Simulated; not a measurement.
# SnPbSe2 (ordered alloy on rocksalt lattice): testing the settings of optics runs

Aim: run 1 optics input for SnPbSe2 (ordered alloy on rocksalt lattice) as typed, and read from each log whether it ends well.

Method: plane waves, PAW; settings as the input shows.

2 further runs of the same task are left out: 2 that didn't finish.

### 1 The system as given

Symmetry: P4/mmm, No. 123, tetragonal system. Conventional cell: a = 4.308 Å, b = 4.308 Å, c = 6.115 Å, α = 90.00°, β = 90.00°, γ = 90.00°. Sn (site symmetry 4/mmm) is surrounded by 6 Se at 3.05 to 3.06 Å. Se (site symmetry 4/mmm) is surrounded by 4 Pb at 3.05 Å and 2 Sn at 3.06 Å. Around Pb (site symmetry 4/mmm) lie 6 Se at 3.05 to 3.06 Å. Se (site symmetry 4/mmm) is surrounded by 4 Sn at 3.05 Å and 2 Pb at 3.06 Å.

As a file:

```cif
data_structure
_symmetry_space_group_name_H-M 'P4/mmm'
_symmetry_Int_Tables_number 123
_cell_length_a 4.3083
_cell_length_b 4.3083
_cell_length_c 6.1147
_cell_angle_alpha 90.000
_cell_angle_beta 90.000
_cell_angle_gamma 90.000
_cell_volume 113.50
loop_
_atom_site_label
_atom_site_type_symbol
_atom_site_symmetry_multiplicity
_atom_site_Wyckoff_symbol
_atom_site_fract_x
_atom_site_fract_y
_atom_site_fract_z
_atom_site_occupancy
Sn1 Sn 1 a 0.00000 0.00000 0.00000 1
Se1 Se 1 b 0.00000 0.00000 0.50000 1
Pb1 Pb 1 d 0.50000 0.50000 0.50000 1
Se2 Se 1 c 0.50000 0.50000 0.00000 1
```

Cell and atoms come from an earlier r2SCAN relaxation. No run includes spin-orbit coupling, which matters for Pb, Sn.

For scale, an earlier run with the standard settings (PBE, 4×4×4, gaussian width 0.1 eV, scissors 0 eV) gave tallest peak of ε₂: 46.0 at 2.25 eV.

### 2 Input 1

The input, input.yaml:

```yaml
crystal:
  lattice:
    - [4.3083058983, 0.0, 0.0]
    - [0.0, 4.3083058983, 0.0]
    - [0.0, 0.0, 6.1147028166]
  atoms:
    - { symbol: Sn, position: [0.0, 0.0, 0.0] }
    - { symbol: Se, position: [0.0, 0.0, 0.5] }
    - { symbol: Pb, position: [0.5, 0.5, 0.5] }
    - { symbol: Se, position: [0.5, 0.5, 0.0] }
kpoints:
  mp_grid: { grid: [4, 4, 2] }
hamiltonian:
  xc: pbesol
scf:
  occupations: { method: fermi_dirac, width: 0.02 }
output:
  optics:
    e_range: [2, 15]
    de: 0.2
    sigma: -0.1
    scissors: 0
    scheme: gaussian
    drude_damping: 0.1
    bands: scf
```

Launch:

```sh
dft run input.yaml --threads 4 --pin off --max-ram 3686MiB --backend cpu --events-out ev --progress --plain --runs-dir out
```

Standard output:

```text
Error: invalid value for `output.optics.sigma`: must be finite and > 0; got -0.1 eV
```

Run time: 0.19 s. Hardware: 4 threads of Arm Neoverse N1, shared host; peak memory 0.1 GiB.

**Diagnosis.** The program refused the input. The broadening is negative. Fix: type a small positive width, such as 0.1 eV.

### 3 Summary

| input | settings | ended | fault | time |
| --- | --- | --- | --- | --- |
| 1 | PBEsol, 4×4×2, gaussian width -0.1 eV, scissors 0 eV | refused | the broadening is negative | 0.19 s |

1 refused. No run passed without a fault or warning, so no result is quoted.
